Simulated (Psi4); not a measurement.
**M06-L/aug-cc-pVDZ run of BF3 (SMILES FB(F)F)**

What is the vertical ionisation energy of BF3 at M06-L/aug-cc-pVDZ? 

The calculation is run with Psi4 1.11.

1 further run of the same task is left out (it didn't finish).

## (1) The molecule

The species is BF3 (4 atoms), meant as a singlet with charge 0. SMILES: `FB(F)F`. The coordinates come from a PBE0-D4/def2-TZVP relaxation.

Bond lengths: F1–B2 1.311 Å, B2–F3 1.311 Å, B2–F4 1.311 Å. Angles: F1–B2–F3 120.0°, F1–B2–F4 120.0°, F3–B2–F4 120.0°.

## (2) A single-point energy at M06-L/aug-cc-pVDZ

bf3.xyz reads:

```xyz
4
BF3
F      0.543870     0.210740     1.174280
B      0.000020     0.000000     0.000010
F     -0.265170    -1.223510    -0.389620
F     -0.278730     1.012770    -0.784660
```

job.py reads:

```python
import psi4

psi4.set_memory('2200 MB')
psi4.set_num_threads(1)
psi4.set_output_file('bf3.out', False)

with open('bf3.xyz') as f:
    atoms = ''.join(f.readlines()[2:])
geom = psi4.geometry('0 1\n' + atoms + 'symmetry c1')

psi4.set_options({
    'basis': 'aug-cc-pVDZ',
    'puream': True,
    'e_convergence': 1e-09,
    'd_convergence': 1e-08,
    'scf_type': 'pk',
    'dft_radial_points': 99,
    'dft_spherical_points': 590,
})

E, wfn = psi4.energy("m06-l", return_wfn=True)
print('E =', round(E, 9))
for k, v in sorted(psi4.core.scalar_variables().items()):
    print(f'{k:45s} {v:18.10f}')
```

On the command line:

```
$ python job.py
```

bf3.out:

```text
[...]
  Running in c1 symmetry.
[...]
  Nuclear repulsion =  111.109146270774374
[...]
  Multiplicity = 1
[...]
  Nalpha       = 16
  Nbeta        = 16
[...]
    Number of basis functions: 92
[...]
   @RKS iter   1:  -324.43066378067795   -4.19257e-01   6.91472e-03 ADIIS/DIIS
[...]
   @RKS iter   9:  -324.55061277579591   -7.27596e-12   1.51064e-09 DIIS
[...]
    Orbital Energies [Eh]
    ---------------------
    Doubly Occupied:
       1A    -24.556915     2A    -24.556887     3A    -24.556881
       4A     -6.822975     5A     -1.264749     6A     -1.229645
       7A     -1.229641     8A     -0.575785     9A     -0.536393
      10A     -0.536391    11A     -0.491975    12A     -0.426861
      13A     -0.426855    14A     -0.420298    15A     -0.420292
      16A     -0.386687
[...]
  @RKS Final Energy:  -324.55061277579591
   => Energetics <=
    Nuclear Repulsion Energy =            111.1091462707743744
    One-Electron Energy =                -671.5990609185421363
    Two-Electron Energy =                 271.4730133009909991
    DFT Exchange-Correlation Energy =     -35.5337114290190925
    Empirical Dispersion Energy =           0.0000000000000000
    VV10 Nonlocal Energy =                  0.0000000000000000
    Total Energy =                       -324.5506127757959121
[...]
 Multipole Moments:
 ------------------------------------------------------------------------------------
     Multipole            Electronic (a.u.)      Nuclear  (a.u.)        Total (a.u.)
 ------------------------------------------------------------------------------------
 L = 1.  Multiply by 2.5417464519 to convert [e a0] to [Debye]
 Dipole X            :          0.0000548           -0.0000102            0.0000446
 Dipole Y            :          0.0000247            0.0000000            0.0000247
 Dipole Z            :         -0.0000026           -0.0000034           -0.0000060
 Magnitude           :                                                    0.0000513
[...]
```

Standard output:

```text
E = -324.550612776
CURRENT ENERGY                                   -324.5506127758
CURRENT REFERENCE ENERGY                         -324.5506127758
DD SOLVATION ENERGY                                 0.0000000000
DFT FUNCTIONAL TOTAL ENERGY                      -324.5506127758
DFT TOTAL ENERGY                                 -324.5506127758
DFT VV10 ENERGY                                     0.0000000000
DFT XC ENERGY                                     -35.5337114290
GRID ELECTRONS ALPHA                               15.9999999395
GRID ELECTRONS BETA                                15.9999999395
GRID ELECTRONS TOTAL                               31.9999998790
NUCLEAR REPULSION ENERGY                          111.1091462708
ONE-ELECTRON ENERGY                              -671.5990609185
PCM POLARIZATION ENERGY                             0.0000000000
PE ENERGY                                           0.0000000000
SCF ITERATION ENERGY                             -324.5506127758
SCF ITERATIONS                                      9.0000000000
SCF TOTAL ENERGY                                 -324.5506127758
TWO-ELECTRON ENERGY                               271.4730133010
XC GRID RADIAL POINTS                              99.0000000000
XC GRID SPHERICAL POINTS                          590.0000000000
XC GRID TOTAL POINTS                           228524.0000000000
```

Wall time 42 s (1 thread of Intel Xeon at 2.50GHz (Skylake/Cascade Lake), shared host); peak memory 1.1 GiB.

## (3) The doublet cation, same level

bf3.inp reads:

```
memory 2200 MB

molecule {
  1 2
  F
  B 1 r2
  F 2 r3 1 a3
  F 2 r4 1 a4 3 d4

  r2 = 1.311142
  r3 = 1.31115
  a3 = 120.00173
  r4 = 1.311149
  a4 = 120.00116
  d4 = 179.99649
  symmetry c1
  no_reorient
  no_com
}

set {
  basis aug-cc-pVDZ
  reference uks
  puream true
  e_convergence 1e-09
  d_convergence 1e-08
  scf_type pk
  dft_radial_points 99
  dft_spherical_points 590
  maxiter 100
}

e_tot = energy('m06-l')
```

On the command line:

```
$ psi4 -n 1 bf3.inp bf3.out
```

bf3.out:

```text
[...]
  Running in c1 symmetry.
[...]
  Nuclear repulsion =  111.109151371812246
[...]
  Multiplicity = 2
[...]
  Nalpha       = 16
  Nbeta        = 15
[...]
    Number of basis functions: 92
[...]
   @UKS iter   1:  -323.98385262697138    2.75536e-02   3.15784e-03 ADIIS/DIIS
[...]
   @UKS iter  11:  -324.00799165574483   -7.38964e-12   6.40493e-09 DIIS
[...]
   @S^2 Observed:                7.544999972E-01
[...]
    Orbital Energies [Eh]
    ---------------------
    Alpha Occupied:
       1A    -24.943094     2A    -24.943063     3A    -24.943054
       4A     -7.171246     5A     -1.629958     6A     -1.596799
       7A     -1.596798     8A     -0.919808     9A     -0.889098
      10A     -0.889096    11A     -0.830853    12A     -0.798202
      13A     -0.798193    14A     -0.770051    15A     -0.767649
      16A     -0.767644
    Alpha Virtual:
      17A     -0.305009    18A     -0.244906    19A     -0.138348
      20A     -0.138345    21A     -0.127553    22A     -0.101718
      23A     -0.046329    24A     -0.046329    25A     -0.019011
[...]
  @UKS Final Energy:  -324.00799165574483
   => Energetics <=
    Nuclear Repulsion Energy =            111.1091513718122457
    One-Electron Energy =                -660.2809823516579399
    Two-Electron Energy =                 260.2054083571030674
    DFT Exchange-Correlation Energy =     -35.0415690330022045
    Empirical Dispersion Energy =           0.0000000000000000
    VV10 Nonlocal Energy =                  0.0000000000000000
    Total Energy =                       -324.0079916557448314
[...]
 Multipole Moments:
 ------------------------------------------------------------------------------------
     Multipole            Electronic (a.u.)      Nuclear  (a.u.)        Total (a.u.)
 ------------------------------------------------------------------------------------
 L = 1.  Multiply by 2.5417464519 to convert [e a0] to [Debye]
 Dipole X            :         -0.0000514            0.0000079           -0.0000435
 Dipole Y            :          0.0000246            0.0000006            0.0000252
 Dipole Z            :          0.0000066            0.0000074            0.0000140
 Magnitude           :                                                    0.0000522
[...]
```

Run time: 69 s. Hardware: 1 thread of Intel Xeon at 2.50GHz (Skylake/Cascade Lake), shared host; peak memory 1.1 GiB.

## (4) What came out

At M06-L/aug-cc-pVDZ:

| quantity | value |
| --- | --- |
| singlet BF3: total energy | -324.55061 Eh |
| singlet BF3: dipole moment | 0.00 D |
| singlet BF3: HOMO energy | -10.52 eV |
| singlet BF3: LUMO energy | -0.43 eV |
| singlet BF3: HOMO–LUMO gap | 10.09 eV |
| doublet cation: total energy | -324.00799 Eh |
| doublet cation: HOMO energy (highest over α and β) | -20.21 eV |
| doublet cation: LUMO energy (lowest over α and β) | -18.97 eV |
| doublet cation: ⟨S²⟩ | 0.754 |
| vertical ionisation energy (to the doublet cation) | 14.765 eV |

In words: The vertical ionisation energy comes to 14.77 eV (340 kcal/mol). The negative HOMO energy of the first species, 10.52 eV, lies 4.24 eV below that difference.
